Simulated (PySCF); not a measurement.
# MnF₆ (-2): ligand-field states, part 2 of 2

PySCF 2.14.0. Atoms count from 0. The steps go on from the part before.

### Step 6. Ligand-field states: state-averaged CASSCF (axial bond length × 1.1) in water

Job settings and geometry (Å):

```
{"job": {"kind": "lf", "basis": {"metal": "x2c-TZVPall", "ligand": "x2c-SVPall"}, "nevpt": true, "solvent": "water", "reuse": true}, "charge": -2, "metal": "Mn", "open_shell": "d3"}
Mn     0.000000     0.000000     0.000000
F      0.000000     0.000000     2.013000
F      0.000000     0.000000    -2.013000
F      1.830000     0.000000     0.000000
F     -1.830000     0.000000     0.000000
F      0.000000     1.830000     0.000000
F     -0.000000    -1.830000     0.000000
```

Method: state-averaged CASSCF of the metal d shell, SC-NEVPT2 on the averaged canonical orbitals, state-interaction spin-orbit coupling.

The log of the run:

```text
basis functions 132, electrons 81, active (3e, 5o)
start from the orbitals of the previous structure
stage 1: DIIS on the effective Fock matrix, level shift 0.30
cycle   1  E = -1753.9180588811  dE = -1.754e+03  max|g| = 1.673e+00
cycle   2  E = -1754.1322009969  dE = -2.141e-01  max|g| = 1.731e-01
cycle   3  E = -1753.9961649941  dE =  1.360e-01  max|g| = 4.101e-01
cycle   4  E = -1753.4210231757  dE =  5.751e-01  max|g| = 9.833e-01
cycle   5  E = -1752.1184959374  dE =  1.303e+00  max|g| = 1.396e+00
cycle   6  E = -1751.6525237597  dE =  4.660e-01  max|g| = 1.415e+00
cycle   7  E = -1751.7206762103  dE = -6.815e-02  max|g| = 1.683e+00
cycle   8  E = -1751.7581265806  dE = -3.745e-02  max|g| = 1.441e+00
cycle   9  E = -1751.6820864772  dE =  7.604e-02  max|g| = 1.668e+00
cycle  10  E = -1751.3027981770  dE =  3.793e-01  max|g| = 2.288e+00
cycle  11  E = -1751.0647635997  dE =  2.380e-01  max|g| = 2.451e+00
cycle  12  E = -1751.0662261542  dE = -1.463e-03  max|g| = 2.398e+00
cycle  13  E = -1750.8737175326  dE =  1.925e-01  max|g| = 2.402e+00
cycle  14  E = -1752.9946851068  dE = -2.121e+00  max|g| = 1.191e+00
cycle  15  E = -1753.9870375071  dE = -9.924e-01  max|g| = 4.699e-01
stage 2: quasi-Newton rotations from the point of smallest gradient
cycle  17  E = -1754.1450374331  dE = -1.284e-02  max|g| = 2.394e-02
cycle  18  E = -1754.1455801727  dE = -5.427e-04  max|g| = 9.135e-03
cycle  19  E = -1754.1456654135  dE = -8.524e-05  max|g| = 3.694e-03
cycle  20  E = -1754.1456744278  dE = -9.014e-06  max|g| = 2.089e-03
cycle  21  E = -1754.1456778188  dE = -3.391e-06  max|g| = 7.470e-04
cycle  22  E = -1754.1456782016  dE = -3.829e-07  max|g| = 1.262e-04
cycle  23  E = -1754.1456782314  dE = -2.977e-08  max|g| = 4.295e-05
cycle  24  E = -1754.1456782360  dE = -4.587e-09  max|g| = 1.272e-05
cycle  25  E = -1754.1456782362  dE = -2.535e-10  max|g| = 4.252e-06
converged average energy = -1754.1456782362

 mult deg   label        CASSCF/cm-1   NEVPT2/cm-1
   4   1   4B1g                0.0           0.0
   2   1   2A1g            20728.1       19316.9
   2   1   2B1g            20977.6       19517.9
   2   2   2Eg             21774.7       20136.9
   2   1   2A2g            22131.9       20579.5
   4   2   4Eg             15807.2       21753.3
   4   1   4B2g            20507.5       26870.2
   4   1   4A2g            23179.7       27546.4
   2   1   2B2g            29860.8       28973.5
   2   2   2Eg             30176.1       29582.4
   4   2   4Eg             29426.7       36812.2
   2   2   2Eg             34417.2       38424.3
   2   1   2A1g            34215.8       38859.0
   2   1   2A2g            37681.1       41367.2
   2   2   2Eg             38534.8       42255.4
   2   1   2B1g            39927.0       42760.0
   2   1   2B2g            38339.3       42972.3
   2   1   2A1g            42197.4       45957.9
   2   1   2A2g            43586.0       47205.6
   4   2   4Eg             43147.0       50044.6
   2   2   2Eg             46141.9       50977.5
   4   1   4A2g            42889.6       51783.6
   2   1   2B2g            48204.5       52512.4
   2   1   2B2g            55718.1       57008.5
   2   1   2B1g            57001.9       57509.4
   2   2   2Eg             53300.0       60770.8
   2   2   2Eg             56757.3       62055.8
   2   2   2Eg             60355.9       64559.8
   2   1   2A2g            56542.4       66217.1
   2   1   2A1g            64626.6       66870.7
   2   2   2Eg             65276.1       69374.9
   2   1   2A2g            67343.8       72567.8
   2   1   2B1g            65246.9       73334.1
   2   2   2Eg             85992.7       85641.5
   2   1   2B1g            87182.7       87339.6
   2   1   2A1g            87828.2       92976.5
   2   1   2B2g            93864.2       94039.0

spin-orbit levels / cm-1
      0.00  x2  4B1g 1.00
      0.31  x2  4B1g 1.00
  19245.13  x2  2A1g 0.97
  19475.23  x2  2B1g 0.98
  20035.47  x2  2Eg 0.98
  20214.07  x2  2Eg 0.98
  20530.33  x2  2A2g 0.95 4Eg 0.04
  21587.54  x2  4Eg 0.99
  21705.10  x2  4Eg 0.99
  21852.39  x2  4Eg 0.98
  22021.14  x2  4Eg 0.95
  26878.79  x2  4B2g 1.00
  26882.11  x2  4B2g 0.99
  27541.37  x2  4A2g 0.98
  27558.22  x2  4A2g 0.99
  28994.28  x2  2B2g 0.99
  29571.69  x2  2Eg 0.99
  29671.95  x2  2Eg 0.97
  36798.39  x2  4Eg 1.00
  36822.30  x2  4Eg 0.98
  36833.15  x2  4Eg 1.00
  36862.92  x2  4Eg 1.00
  38410.40  x2  2Eg 0.97
  38447.67  x2  2Eg 1.00
  38921.49  x2  2A1g 0.96
  41395.39  x2  2A2g 0.99
  42214.44  x2  2Eg 0.99
  42277.01  x2  2Eg 0.95 2B1g 0.05
  42762.76  x2  2B1g 0.78 2B2g 0.17 2Eg 0.04
  43029.52  x2  2B2g 0.83 2B1g 0.16
```

Run time: 6.6 s. Hardware: 1 thread of Arm Neoverse V2, shared host; peak memory 0.32 GiB.

Warnings kept with the result: strongly covalent, metal-shell active space is small for this complex.

From this job:

| quantity | value |
| --- | --- |
| spin-orbit constant ζ | 348 cm⁻¹ |

Powder susceptibility:

| T (K) | χT (cm³ K/mol) | μ(eff) |
| --- | --- | --- |
| 2 | 1.819 | 3.81 |
| 20 | 1.823 | 3.82 |
| 100 | 1.828 | 3.82 |
| 300 | 1.839 | 3.83 |

### Step 7. Ligand-field states: state-averaged CASSCF (axial bond length × 1.2) in water

Settings changed since step 6:

```diff
@@ -2,4 +2,4 @@
 Mn     0.000000     0.000000     0.000000
-F      0.000000     0.000000     2.013000
-F      0.000000     0.000000    -2.013000
+F      0.000000     0.000000     2.196000
+F      0.000000     0.000000    -2.196000
 F      1.830000     0.000000     0.000000
```

Method: state-averaged CASSCF of the metal d shell, SC-NEVPT2 on the averaged canonical orbitals, state-interaction spin-orbit coupling.

The log of the run:

```text
basis functions 132, electrons 81, active (3e, 5o)
start from the orbitals of the previous structure
stage 1: DIIS on the effective Fock matrix, level shift 0.30
cycle   1  E = -1753.6785459822  dE = -1.754e+03  max|g| = 2.111e+00
cycle   2  E = -1754.0488850230  dE = -3.703e-01  max|g| = 2.341e-01
cycle   3  E = -1753.9138890312  dE =  1.350e-01  max|g| = 5.230e-01
cycle   4  E = -1753.7400762159  dE =  1.738e-01  max|g| = 7.701e-01
cycle   5  E = -1753.1320033230  dE =  6.081e-01  max|g| = 9.101e-01
cycle   6  E = -1753.0074273506  dE =  1.246e-01  max|g| = 1.296e+00
cycle   7  E = -1752.7141266058  dE =  2.933e-01  max|g| = 1.359e+00
cycle   8  E = -1752.1410094358  dE =  5.731e-01  max|g| = 1.821e+00
cycle   9  E = -1751.3664818576  dE =  7.745e-01  max|g| = 2.444e+00
cycle  10  E = -1750.6440190116  dE =  7.225e-01  max|g| = 2.302e+00
cycle  11  E = -1750.2484435887  dE =  3.956e-01  max|g| = 2.607e+00
cycle  12  E = -1750.6130110383  dE = -3.646e-01  max|g| = 2.619e+00
cycle  13  E = -1751.4135002980  dE = -8.005e-01  max|g| = 2.290e+00
cycle  14  E = -1752.2411927766  dE = -8.277e-01  max|g| = 1.727e+00
cycle  15  E = -1752.6812867420  dE = -4.401e-01  max|g| = 1.430e+00
stage 2: quasi-Newton rotations from the point of smallest gradient
cycle  17  E = -1754.0968456731  dE = -4.796e-02  max|g| = 9.653e-02
cycle  18  E = -1754.0985238772  dE = -1.678e-03  max|g| = 1.106e-01
cycle  19  E = -1754.1062510555  dE = -7.727e-03  max|g| = 9.412e-03
cycle  20  E = -1754.1065105941  dE = -2.595e-04  max|g| = 4.440e-03
cycle  21  E = -1754.1065646922  dE = -5.410e-05  max|g| = 1.591e-03
cycle  22  E = -1754.1065700982  dE = -5.406e-06  max|g| = 5.392e-04
cycle  23  E = -1754.1065708701  dE = -7.719e-07  max|g| = 2.142e-04
cycle  24  E = -1754.1065709722  dE = -1.021e-07  max|g| = 5.841e-05
cycle  25  E = -1754.1065709780  dE = -5.766e-09  max|g| = 1.400e-05
cycle  26  E = -1754.1065709784  dE = -4.723e-10  max|g| = 6.596e-06
converged average energy = -1754.1065709784

 mult deg   label        CASSCF/cm-1   NEVPT2/cm-1
   4   1   4B1g                0.0           0.0
   4   2   4Eg             12286.5       17757.2
   2   1   2A1g            20387.5       19091.0
   2   1   2B1g            20917.4       19511.8
   2   2   2Eg             21366.7       19618.0
   2   1   2A2g            22048.6       20570.1
   4   1   4A2g            18375.0       21853.2
   4   1   4B2g            20949.7       27637.4
   2   1   2B2g            28396.6       28025.9
   2   2   2Eg             28864.5       29921.0
   2   2   2Eg             30729.0       33447.7
   2   1   2A1g            31608.1       35795.3
   2   1   2A2g            33425.4       36120.7
   4   2   4Eg             28805.9       37683.6
   2   1   2B1g            36349.3       38353.2
   2   2   2Eg             36114.1       38950.9
   2   1   2B2g            36632.0       41307.9
   2   1   2A1g            41494.7       45510.4
   4   2   4Eg             41303.2       47046.9
   2   1   2A2g            43231.5       47465.9
   2   1   2B2g            42865.8       48024.1
   4   1   4A2g            40128.4       49243.0
   2   1   2B2g            52006.4       50838.5
   2   2   2Eg             45422.6       51353.2
   2   2   2Eg             49587.1       57463.9
   2   1   2B1g            56266.4       58309.1
   2   2   2Eg             59054.8       61531.1
   2   2   2Eg             56419.7       62593.8
   2   1   2A1g            61420.5       62637.8
   2   2   2Eg             60927.8       63408.1
   2   1   2A2g            54083.5       63619.0
   2   1   2B1g            60757.9       69595.9
   2   1   2A2g            64902.1       70005.3
   2   1   2B1g            85884.8       84154.6
   2   2   2Eg             84146.0       84473.8
   2   1   2A1g            85105.5       90558.6
   2   1   2B2g            95726.6       96051.0

spin-orbit levels / cm-1
      0.00  x2  4B1g 1.00
      1.10  x2  4B1g 1.00
  17534.84  x2  4Eg 0.99
  17687.81  x2  4Eg 0.99
  17761.47  x2  4Eg 0.93 2A1g 0.07
  17879.69  x2  4Eg 0.97
  19182.34  x2  2A1g 0.85 4Eg 0.08 2Eg 0.06
  19413.92  x2  2Eg 0.67 2B1g 0.31
  19568.79  x2  2B1g 0.67 2Eg 0.31
  19740.35  x2  2Eg 0.93 2A1g 0.06
  20601.88  x2  2A2g 0.98
  21899.28  x2  4A2g 0.98
  21909.72  x2  4A2g 0.98
  27646.37  x2  4B2g 1.00
  27647.33  x2  4B2g 1.00
  28055.63  x2  2B2g 1.00
  29889.50  x2  2Eg 1.00
  29966.05  x2  2Eg 0.99
  33394.27  x2  2Eg 0.99
  33534.59  x2  2Eg 1.00
  35771.21  x2  2A1g 0.92 2A2g 0.06
  36176.92  x2  2A2g 0.93 2A1g 0.06
  37618.94  x2  4Eg 0.94 2B1g 0.05
  37694.72  x2  4Eg 0.99
  37738.66  x2  4Eg 0.99
  37761.70  x2  4Eg 0.99
  38397.46  x2  2B1g 0.89 4Eg 0.06 2Eg 0.04
  38896.58  x2  2Eg 1.00
  39031.27  x2  2Eg 0.95 2B1g 0.04
  41329.34  x2  2B2g 1.00
```

It took 7.6 s on 1 thread of Arm Neoverse V2, shared host; peak memory 0.33 GiB.

Warnings kept with the result: strongly covalent, metal-shell active space is small for this complex.

Key values:

| quantity | value |
| --- | --- |
| spin-orbit constant ζ | 346 cm⁻¹ |

Powder susceptibility:

| T (K) | χT (cm³ K/mol) | μ(eff) |
| --- | --- | --- |
| 2 | 1.777 | 3.77 |
| 20 | 1.815 | 3.81 |
| 100 | 1.821 | 3.82 |
| 300 | 1.833 | 3.83 |

### Step 8. The runs side by side

From the NEVPT2 states (cm⁻¹; the spread is that of the fitted one-electron ligand-field levels):

| step | setting | ground state | next state | orbital spread | Racah B | ζ | μ(eff), 300 K |
| --- | --- | --- | --- | --- | --- | --- | --- |
| 2 | as given | 4A2g | 2Eg at 19368 | 22967 | 1157 | 348 | 3.84 |
| 3 | axial bond length × 0.9 | 4B1g | 2B1g at 18860 | 34475 | 1126 | 347 | 3.84 |
| 4 | axial bond length × 0.95 | 4B1g | 2B1g at 19177 | 28180 | 1148 | 348 | 3.84 |
| 5 | axial bond length × 1.05 | 4B1g | 2A1g at 19372 | 24610 | 1158 | 348 | 3.84 |
| 6 | axial bond length × 1.1 | 4B1g | 2A1g at 19317 | 25980 | 1138 | 348 | 3.83 |
| 7 | axial bond length × 1.2 | 4B1g | 4Eg at 17757 | 28099 | 1066 | 346 | 3.83 |

### Step 9. What came out

This closing draws on all 2 parts.

```
                                                                 quantity       value
           spin-orbit constant ζ (step 2, state-averaged CASSCF in water)    348 cm⁻¹
        ground multiplicity, μ(eff) at 300 K (step 2, 6 donors at 1.83 Å)  4, 3.84 μB
ground multiplicity, μ(eff) at 300 K (step 3, 6 donors at 1.65 to 1.83 Å)  4, 3.84 μB
ground multiplicity, μ(eff) at 300 K (step 4, 6 donors at 1.74 to 1.83 Å)  4, 3.84 μB
ground multiplicity, μ(eff) at 300 K (step 5, 6 donors at 1.83 to 1.92 Å)  4, 3.84 μB
ground multiplicity, μ(eff) at 300 K (step 6, 6 donors at 1.83 to 2.01 Å)  4, 3.83 μB
ground multiplicity, μ(eff) at 300 K (step 7, 6 donors at 1.83 to 2.20 Å)  4, 3.83 μB
```

**Reading.** In step 2, χT goes from 1.83 at 2 K to 1.84 cm³ K/mol at 300 K: nearly flat, so one level governs the whole range. The spread of the ligand-field levels runs from 22967 cm⁻¹ (as given) to 34475 cm⁻¹ (axial bond length × 0.9); μ(eff) at 300 K: 3.83 to 3.84 μB. The bonding is strongly covalent, and an active space of the metal's shell alone is small for it, so these values are rough.
